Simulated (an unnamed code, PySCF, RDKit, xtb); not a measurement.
# Isomers of C3H8Al−, a sample narrowed down, part 2 of 2

A sample of isomers of C3H8Al− (charge -1) is drawn. Aim: find which of them has the lowest free energy at 298.15 K, then its properties. The sample is small against all isomers, and the most stable one of this formula need not be in it.

xtb, the unnamed code and PySCF; isolated molecules. Earlier steps stand in the parts before.

## (11) c130a at CCSD(T)/def2-SVPD

input.yaml reads:

```yaml
crystal:
  periodic: [false, false, false]
  atoms:
    - {symbol: C, position_ang: [0.794504, -0.117215, 2.762116]}
    - {symbol: C, position_ang: [-0.242382, -0.615020, 2.058498]}
    - {symbol: C, position_ang: [-1.865357, 0.257236, -0.683019]}
    - {symbol: Al, position_ang: [-0.335596, -0.851841, 0.049087]}
    - {symbol: H, position_ang: [1.716745, 0.207340, 2.259441]}
    - {symbol: H, position_ang: [0.795235, -0.004019, 3.859550]}
    - {symbol: H, position_ang: [-1.107114, -0.905040, 2.688198]}
    - {symbol: H, position_ang: [1.102401, -0.366117, -0.590849]}
    - {symbol: H, position_ang: [-0.616771, -2.443064, -0.286966]}
    - {symbol: H, position_ang: [-1.977406, 0.147268, -1.778394]}
    - {symbol: H, position_ang: [-2.838554, -0.028493, -0.239450]}
    - {symbol: H, position_ang: [-1.735113, 1.338061, -0.484831]}
basis:
  gaussian:
    orbitals: def2-SVPD
total_charge: -1
correlation:
  method: ccsd_t
  frozen_orbitals: {Al: 5, C: 1, H: 0}
```

Started as:

```sh
dft run input.yaml --threads 4 --pin off --max-ram 7830MiB --events-out events.jsonl --progress --plain --runs-dir runs
```

Log (excerpt; [...] marks lines left out):

```text
Warning: RAYON_NUM_THREADS=4 ignored (pool sized by the plan → 4); use --threads N
Functional definition: HF
  name "HF"
[...]
1451 factors; integrals over basis functions are off by at most 1.2e-3 eV
[...]
mean field -9796.42473202 eV, -360.0119686464 hartree, gradient 1.4e-6 eV, S^2 0.000000; 0 other end points of the search recorded, 0 dependent functions left out
8 core orbitals not correlated: weight in the atoms' cores, before any rotation towards them, 1.000 or more for the frozen orbitals, at most 0.000 for the correlated occupied ones
reference -9796.42473202 eV, -360.0119686464 hartree; 12, 12 occupied and 128, 128 virtual orbitals, 1451 factors
second order -14.52105847 eV of doubles, -0.00000000 eV of singles
cycle   1  -15.56130637 eV  change    -1.0e0 eV  update   9.3e-2
[...]
cycle   9  -16.13434792 eV  change    7.2e-6 eV  update   1.8e-5
perturbative correction -0.58189774 eV, -0.0213843474 hartree
Total energy: -9813.14097767 eV, -360.6262793435 hartree
```

It took 20 s on 4 threads of Arm Neoverse N1, shared host; peak memory 1.1 GiB.

## (12) The ranking

Energies in kcal/mol from c130a; G adds the thermal terms to the CCSD(T)/def2-SVPD + MP2/def2-TZVPPD - MP2/def2-SVPD energy. The columns left of the relaxed level are at the tight-binding geometries.

| label | SMILES | spin | GFN2-xTB | HF/STO-3G | r2SCAN-D4/def2-SVPD | r2SCAN-D4/def2-SVPD, relaxed | HF/def2-SVPD | MP2/def2-SVPD | CCSD(T)/def2-SVPD + MP2/def2-TZVPPD - MP2/def2-SVPD | G | share at equilibrium | T1 |
| --- | --- | --- | --- | --- | --- | --- | --- | --- | --- | --- | --- | --- |
| c130a | C=[CH][AlH2-][CH3] | singlet | 0.0 | 0.0 | 0.0 | 0.0 | 0.0 | 0.0 | 0.0 | 0.0 | 100.0 % | 0.012 |
| c933a | C=C[CH2][AlH3-] | singlet | -23.3 | 16.5 | 0.2 | 0.9 | 3.1 | 2.6 | 4.5 | 5.1 | < 0.1 % | 0.012 |
| c017a | C=[C](C)[AlH3-] | singlet | -20.4 | 16.3 | 4.8 | 3.5 | 3.6 | 4.0 | 5.4 | 6.1 | < 0.1 % | 0.012 |
| c389a | C1[CH2][AlH2-][CH2]1 | singlet | -12.3 | -12.3 | 1.0 | -0.6 | 7.2 | 0.3 | 3.5 | 9.2 | < 0.1 % | 0.011 |

Lowest found: c130a, `C=[CH][AlH2-][CH3]`, a singlet. Bond lengths: C1–C2 1.348 Å, C2–Al4 2.025 Å, C3–Al4 2.026 Å, C1–H5 1.099 Å, C1–H6 1.103 Å, C2–H7 1.108 Å, Al4–H8 1.647 Å, Al4–H9 1.650 Å, C3–H10 1.107 Å, C3–H11 1.107 Å, C3–H12 1.107 Å. Some angles: C1–C2–Al4 126.6°, C2–Al4–C3 109.2°, C1–C2–H7 113.6°, Al4–C2–H7 119.8°, C2–C1–H5 121.0°, C2–C1–H6 123.9°, C2–Al4–H8 108.1°, C2–Al4–H9 108.8°, C3–Al4–H8 110.9°, C3–Al4–H9 109.0°.

```xyz
12

C     0.7945   -0.1172    2.7621
C    -0.2424   -0.6150    2.0585
C    -1.8654    0.2572   -0.6830
Al   -0.3356   -0.8518    0.0491
H     1.7167    0.2073    2.2594
H     0.7952   -0.0040    3.8596
H    -1.1071   -0.9050    2.6882
H     1.1024   -0.3661   -0.5908
H    -0.6168   -2.4431   -0.2870
H    -1.9774    0.1473   -1.7784
H    -2.8386   -0.0285   -0.2394
H    -1.7351    1.3381   -0.4848
```

## (13) Density, orbitals and dipole (PBE0/def2-TZVPD)

input.yaml: that of step 11 with these lines changed.

```diff
@@ -1 +1,4 @@
+basis:
+  gaussian:
+    orbitals: def2-TZVPD
 crystal:
@@ -15,8 +18,5 @@
     - {symbol: H, position_ang: [-1.735113, 1.338061, -0.484831]}
-basis:
-  gaussian:
-    orbitals: def2-SVPD
+hamiltonian:
+  xc: pbe0
 total_charge: -1
-correlation:
-  method: ccsd_t
-  frozen_orbitals: {Al: 5, C: 1, H: 0}
+output: {forces: true, orbitals: {seedname: orbitals}}
```

Started as:

```sh
dft run input.yaml --threads 4 --pin off --max-ram 7830MiB --events-out events.jsonl --progress --plain --runs-dir runs
```

Log (excerpt; [...] marks lines left out):

```text
Warning: RAYON_NUM_THREADS=4 ignored (pool sized by the plan → 4); use --threads N
Functional definition: PBE0
  name "PBE0"
[...]
1224 factors; their error is unknown
[...]
mean field -9832.91063354 eV, -361.3528007964 hartree, gradient 1.0e-5 eV, S^2 0.000000; 0 other end points of the search recorded, 0 dependent functions left out
[...]
reference -9832.91068616 eV, -361.3528027301 hartree; 20, 20 occupied and 206, 206 virtual orbitals, 1224 factors
Total energy: -9832.91068616 eV, -361.3528027301 hartree
Atom 0 at     0.794504    -0.117215     2.762116 Å, force    -0.249748    -0.122089    -0.184760 eV/Å
Atom 1 at    -0.242382    -0.615020     2.058498 Å, force     0.286021     0.155903     0.457525 eV/Å
Atom 2 at    -1.865357     0.257236    -0.683019 Å, force    -0.244498     0.179941    -0.105499 eV/Å
Atom 3 at    -0.335596    -0.851841     0.049087 Å, force    -0.056106     0.040344     0.029823 eV/Å
Atom 4 at     1.716745     0.207340     2.259441 Å, force    -0.248271    -0.087289     0.129226 eV/Å
Atom 5 at     0.795235    -0.004019     3.859550 Å, force    -0.010092    -0.035620    -0.298730 eV/Å
Atom 6 at    -1.107114    -0.905040     2.688198 Å, force     0.225461     0.076829    -0.162713 eV/Å
Atom 7 at     1.102401    -0.366117    -0.590849 Å, force     0.000462    -0.000168     0.004956 eV/Å
Atom 8 at    -0.616771    -2.443064    -0.286966 Å, force     0.005387     0.004170     0.004179 eV/Å
Atom 9 at    -1.977406     0.147268    -1.778394 Å, force     0.053011     0.004250     0.253680 eV/Å
Atom 10 at    -2.838554    -0.028493    -0.239450 Å, force     0.239589     0.043563    -0.090764 eV/Å
Atom 11 at    -1.735113     1.338061    -0.484831 Å, force    -0.001215    -0.259833    -0.036924 eV/Å
Dipole moment:    -0.197256     0.354222     0.540605 e Å
```

Run time: 6 s. Hardware: 4 threads of Arm Neoverse N1, shared host; peak memory 0.55 GiB.

## (14) Electronic excitations (TD-PBE0/def2-SVPD)

An in-house driver calls PySCF's response routines at TD-PBE0/def2-SVPD; it has no typed input.

Log:

```text
coarse grid: 9848 points
cycle   1  E = -361.0018585796  dE = -1.972e-01  |g| = 5.211e-01  |ddm| = 3.797e+00
cycle   2  E = -360.9584745769  dE =  4.338e-02  |g| = 6.658e-01  |ddm| = 2.129e+00
cycle   3  E = -361.0918348480  dE = -1.334e-01  |g| = 8.620e-02  |ddm| = 1.303e+00
cycle   4  E = -361.0934803658  dE = -1.646e-03  |g| = 4.195e-02  |ddm| = 1.414e-01
cycle   5  E = -361.0939458929  dE = -4.655e-04  |g| = 6.164e-03  |ddm| = 5.734e-02
cycle   6  E = -361.0939592922  dE = -1.340e-05  |g| = 1.977e-03  |ddm| = 1.404e-02
cycle   7  E = -361.0939603611  dE = -1.069e-06  |g| = 4.970e-04  |ddm| = 3.382e-03
final grid: 88496 points
cycle   8  E = -361.1461317389  dE = -1.333e-05  |g| = 5.901e-03  |ddm| = 6.048e-02
cycle   9  E = -361.1461275809  dE =  4.158e-06  |g| = 7.057e-03  |ddm| = 1.902e-02
cycle  10  E = -361.1461417605  dE = -1.418e-05  |g| = 2.787e-04  |ddm| = 9.246e-03
cycle  11  E = -361.1461417758  dE = -1.529e-08  |g| = 1.565e-04  |ddm| = 5.293e-04
cycle  12  E = -361.1461417822  dE = -6.392e-09  |g| = 4.007e-05  |ddm| = 2.685e-04
cycle  13  E = -361.1461417826  dE = -4.267e-10  |g| = 1.265e-05  |ddm| = 6.264e-05
converged SCF energy = -361.1461417826

Static polarisability (au): isotropic 85.897, principal 76.140 79.161 102.391

Singlet excitations
state   eV       nm        f      main configurations
  1   5.3680    231.0   0.01924   H-2->L+1 0.45, H-2->L 0.28, H->L 0.17
  2   5.4018    229.5   0.07399   H->L 0.79, H-2->L 0.10
  3   5.5085    225.1   0.02876   H-1->L 0.90
  4   5.7452    215.8   0.02805   H->L+1 0.70, H-1->L+1 0.22
  5   5.8107    213.4   0.00567   H-2->L 0.54, H-2->L+1 0.36
  6   5.8869    210.6   0.05846   H-1->L+1 0.61, H->L+1 0.22
  7   6.0995    203.3   0.00474   H->L+2 0.76
  8   6.2352    198.8   0.03311   H-1->L+2 0.71, H->L+2 0.09

Triplet excitations (Tamm-Dancoff, eV): 4.1535 4.6745 5.2654
```

The roots found:

| excited state | energy (eV) | strength |
| --- | --- | --- |
| 1 | 5.368 | 0.0192 |
| 2 | 5.402 | 0.0740 |
| 3 | 5.508 | 0.0288 |
| 4 | 5.745 | 0.0280 |
| 5 | 5.811 | 0.0057 |
| 6 | 5.887 | 0.0585 |
| 7 | 6.099 | 0.0047 |
| 8 | 6.235 | 0.0331 |

## (15) NMR shieldings (GIAO PBE0/pcSseg-1)

An in-house driver calls PySCF's response routines at GIAO PBE0/pcSseg-1; it has no typed input.

Log:

```text
coarse grid: 9848 points
cycle   1  E = -361.1619009076  dE = -1.708e-01  |g| = 5.364e-01  |ddm| = 2.847e+00
cycle   2  E = -361.1282680751  dE =  3.363e-02  |g| = 6.569e-01  |ddm| = 1.434e+00
cycle   3  E = -361.2522680733  dE = -1.240e-01  |g| = 9.095e-02  |ddm| = 7.948e-01
cycle   4  E = -361.2541256054  dE = -1.858e-03  |g| = 3.909e-02  |ddm| = 9.321e-02
cycle   5  E = -361.2545185394  dE = -3.929e-04  |g| = 6.722e-03  |ddm| = 3.796e-02
cycle   6  E = -361.2545325926  dE = -1.405e-05  |g| = 2.275e-03  |ddm| = 1.006e-02
cycle   7  E = -361.2545338912  dE = -1.299e-06  |g| = 4.779e-04  |ddm| = 2.464e-03
final grid: 88496 points
cycle   8  E = -361.2783703409  dE = -1.217e-05  |g| = 6.029e-03  |ddm| = 1.507e-02
cycle   9  E = -361.2783668550  dE =  3.486e-06  |g| = 7.032e-03  |ddm| = 1.230e-02
cycle  10  E = -361.2783802782  dE = -1.342e-05  |g| = 3.232e-04  |ddm| = 6.524e-03
cycle  11  E = -361.2783802958  dE = -1.764e-08  |g| = 1.557e-04  |ddm| = 3.411e-04
cycle  12  E = -361.2783803017  dE = -5.907e-09  |g| = 4.789e-05  |ddm| = 1.542e-04
cycle  13  E = -361.2783803023  dE = -5.261e-10  |g| = 1.687e-05  |ddm| = 5.350e-05
converged SCF energy = -361.2783803023

GIAO shielding tensors (ppm)
atom      isotropic    diamagn.    paramagn.     s11        s22        s33       span
  0 C       55.876     253.225    -197.349    -67.445     85.878    149.194    216.639
  1 C        4.237     255.705    -251.468   -153.044    -10.090    175.845    328.890
  2 C      195.628     248.896     -53.268    188.121    196.967    201.797     13.676
  3 Al     442.938     795.626    -352.688    419.337    446.818    462.659     43.322
  4 H       25.610      32.917      -7.307     23.208     24.614     29.008      5.800
  5 H       25.485      28.397      -2.912     21.947     24.723     29.786      7.839
  6 H       24.149      30.354      -6.205     17.911     26.698     27.839      9.928
  7 H       27.499      30.580      -3.081     25.144     26.495     30.859      5.715
  8 H       27.429      29.564      -2.136     25.273     25.956     31.056      5.783
  9 H       32.636      30.859       1.777     29.124     29.372     39.411     10.286
 10 H       32.515      30.693       1.822     28.811     29.917     38.817     10.006
 11 H       32.598      31.519       1.079     28.971     30.070     38.752      9.782
```

Isotropic shieldings (absolute, not shifts):

| atoms | shielding (ppm) |
| --- | --- |
| C1 | 55.9 |
| C2 | 4.2 |
| C3 | 195.6 |
| Al4 | 442.9 |
| H5 | 25.61 |
| H6 | 25.49 |
| H7 | 24.15 |
| H8 | 27.50 |
| H9 | 27.43 |
| H10 | 32.64 |
| H11 | 32.51 |
| H12 | 32.60 |

## (16) One electron fewer at the same geometry (PBE0/def2-TZVPD)

input.yaml reads:

```yaml
crystal:
  periodic: [false, false, false]
  atoms:
    - symbol: C
      position_ang: [0.794504, -0.117215, 2.762116]
    - symbol: C
      position_ang: [-0.242382, -0.615020, 2.058498]
    - symbol: C
      position_ang: [-1.865357, 0.257236, -0.683019]
    - symbol: Al
      position_ang: [-0.335596, -0.851841, 0.049087]
    - symbol: H
      position_ang: [1.716745, 0.207340, 2.259441]
    - symbol: H
      position_ang: [0.795235, -0.004019, 3.859550]
    - symbol: H
      position_ang: [-1.107114, -0.905040, 2.688198]
    - symbol: H
      position_ang: [1.102401, -0.366117, -0.590849]
    - symbol: H
      position_ang: [-0.616771, -2.443064, -0.286966]
    - symbol: H
      position_ang: [-1.977406, 0.147268, -1.778394]
    - symbol: H
      position_ang: [-2.838554, -0.028493, -0.239450]
    - symbol: H
      position_ang: [-1.735113, 1.338061, -0.484831]
basis:
  gaussian: {orbitals: def2-TZVPD}
magnetization: {spin_polarized: true, initial_magnetization: 1}
hamiltonian: {xc: pbe0}
```

Started as:

```sh
dft run input.yaml --threads 4 --pin off --max-ram 7830MiB --events-out events.jsonl --progress --plain --runs-dir runs
```

Log:

```text
Warning: RAYON_NUM_THREADS=4 ignored (pool sized by the plan → 4); use --threads N
Functional definition: PBE0
  name "PBE0"
  parameter a = 0.25
  parameter kappa = 0.804
  parameter beta = 0.06672455060314922
  exchange = (1 - a)*pbe_x(kappa = kappa, mu = beta*pi^2/3) + a*exact_x
  correlation = pbe_c(beta = beta)
1224 factors; their error is unknown
mean field evaluation 1: about -9816.4513 eV, gradient 4.9e1 eV
mean field evaluation 2: about -9799.9598 eV, gradient 6.8e1 eV
mean field evaluation 4: about -9827.6252 eV, gradient 1.2e1 eV
mean field evaluation 8: about -9828.7590 eV, gradient 1.0e0 eV
mean field evaluation 16: about -9828.7825 eV, gradient 5.0e-2 eV
mean field evaluation 32: about -9828.7858 eV, gradient 3.9e-3 eV
mean field evaluation 64: about -9828.6101 eV, gradient 1.2e0 eV
mean field -9828.78579189 eV, -361.2012156618 hartree, gradient 5.3e-6 eV, S^2 0.765488; 5 other end points of the search recorded, 0 dependent functions left out
reference -9828.78583787 eV, -361.2012173516 hartree; 20, 19 occupied and 206, 207 virtual orbitals, 1224 factors
Total energy: -9828.78583787 eV, -361.2012173516 hartree
```

It took 42 s on 4 threads of Arm Neoverse N1, shared host; peak memory 0.91 GiB.

Difference from the parent: 4.12 eV.

## (17) The triplet at the same geometry (PBE0/def2-TZVPD)

input.yaml reads:

```yaml
crystal:
  periodic: [false, false, false]
  atoms:
    - {symbol: C, position_ang: [0.794504, -0.117215, 2.762116]}
    - {symbol: C, position_ang: [-0.242382, -0.615020, 2.058498]}
    - {symbol: C, position_ang: [-1.865357, 0.257236, -0.683019]}
    - {symbol: Al, position_ang: [-0.335596, -0.851841, 0.049087]}
    - {symbol: H, position_ang: [1.716745, 0.207340, 2.259441]}
    - {symbol: H, position_ang: [0.795235, -0.004019, 3.859550]}
    - {symbol: H, position_ang: [-1.107114, -0.905040, 2.688198]}
    - {symbol: H, position_ang: [1.102401, -0.366117, -0.590849]}
    - {symbol: H, position_ang: [-0.616771, -2.443064, -0.286966]}
    - {symbol: H, position_ang: [-1.977406, 0.147268, -1.778394]}
    - {symbol: H, position_ang: [-2.838554, -0.028493, -0.239450]}
    - {symbol: H, position_ang: [-1.735113, 1.338061, -0.484831]}
basis:
  gaussian:
    orbitals: def2-TZVPD
total_charge: -1
hamiltonian:
  xc: pbe0
magnetization:
  spin_polarized: true
  initial_magnetization: 2
```

Started as:

```sh
dft run input.yaml --threads 4 --pin off --max-ram 7830MiB --events-out events.jsonl --progress --plain --runs-dir runs
```

Log:

```text
Warning: RAYON_NUM_THREADS=4 ignored (pool sized by the plan → 4); use --threads N
Functional definition: PBE0
  name "PBE0"
  parameter a = 0.25
  parameter kappa = 0.804
  parameter beta = 0.06672455060314922
  exchange = (1 - a)*pbe_x(kappa = kappa, mu = beta*pi^2/3) + a*exact_x
  correlation = pbe_c(beta = beta)
1224 factors; their error is unknown
mean field evaluation 1: about -9818.7352 eV, gradient 4.1e1 eV
mean field evaluation 2: about -9793.3782 eV, gradient 7.1e1 eV
mean field evaluation 4: about -9826.9068 eV, gradient 1.5e1 eV
mean field evaluation 8: about -9828.8302 eV, gradient 6.1e-1 eV
mean field evaluation 16: about -9828.8490 eV, gradient 9.8e-3 eV
mean field evaluation 32: about -9828.3465 eV, gradient 5.9e0 eV
mean field -9828.84898988 eV, -361.2035381450 hartree, gradient 2.7e-5 eV, S^2 2.009011; 4 other end points of the search recorded, 0 dependent functions left out
reference -9828.84904465 eV, -361.2035401577 hartree; 21, 19 occupied and 205, 207 virtual orbitals, 1224 factors
Total energy: -9828.84904465 eV, -361.2035401577 hartree
```

Wall time 13 s (4 threads of Arm Neoverse N1, shared host); peak memory 0.67 GiB.

It lies 4.06 eV above the singlet.

## (18) Outcome

The summary covers parts 1 to 2.

| quantity | value |
| --- | --- |
| lowest structure found | C=[CH][AlH2-][CH3], singlet |
| next finalist | C=C[CH2][AlH3-], singlet, 5.1 kcal/mol higher in G |
| share at equilibrium, among the finalists | 100.0 % |
| funnel | 4 starts, 4 minima at GFN2-xTB, 7 screening runs, 4 relaxed, 4 ranked |
| HOMO energy (PBE0/def2-TZVPD) | -2.33 eV |
| LUMO energy (PBE0/def2-TZVPD) | 3.72 eV |
| HOMO–LUMO gap (to an unbound level, set by the basis) (PBE0/def2-TZVPD) | 6.05 eV |
| lowest excitation (TD-PBE0/def2-SVPD) | 5.37 eV (f = 0.019) |
| strongest of the states computed, same level | 5.40 eV (f = 0.074) |
| lowest triplet excitation, same level, Tamm-Dancoff | 4.15 eV |
| vertical detachment energy | 4.12 eV |
| vertical triplet less singlet | +4.06 eV |

`C=[CH][AlH2-][CH3]` comes out lowest. The margin of 5.1 kcal/mol over the next finalist is beyond the usual error of the last level; it says nothing of structures that weren't ranked. r2SCAN-D4/def2-SVPD, HF/def2-SVPD and MP2/def2-SVPD already put its bonding pattern lowest among the structures in one piece; GFN2-xTB favours the singlet C=C[CH2][AlH3-]; HF/STO-3G and r2SCAN-D4/def2-SVPD, relaxed favour the singlet C1[CH2][AlH2-][CH2]1. In an anion, excitations above the detachment energy lie in the continuum and hang on the basis, so they needn't be bound states. The search is not exhaustive (a finite list of starts, one conformer a finalist), so a lower isomer can't be ruled out. Only 4 drawn patterns were tried, so whole families of isomers are missing, and the result ranks this sample alone.
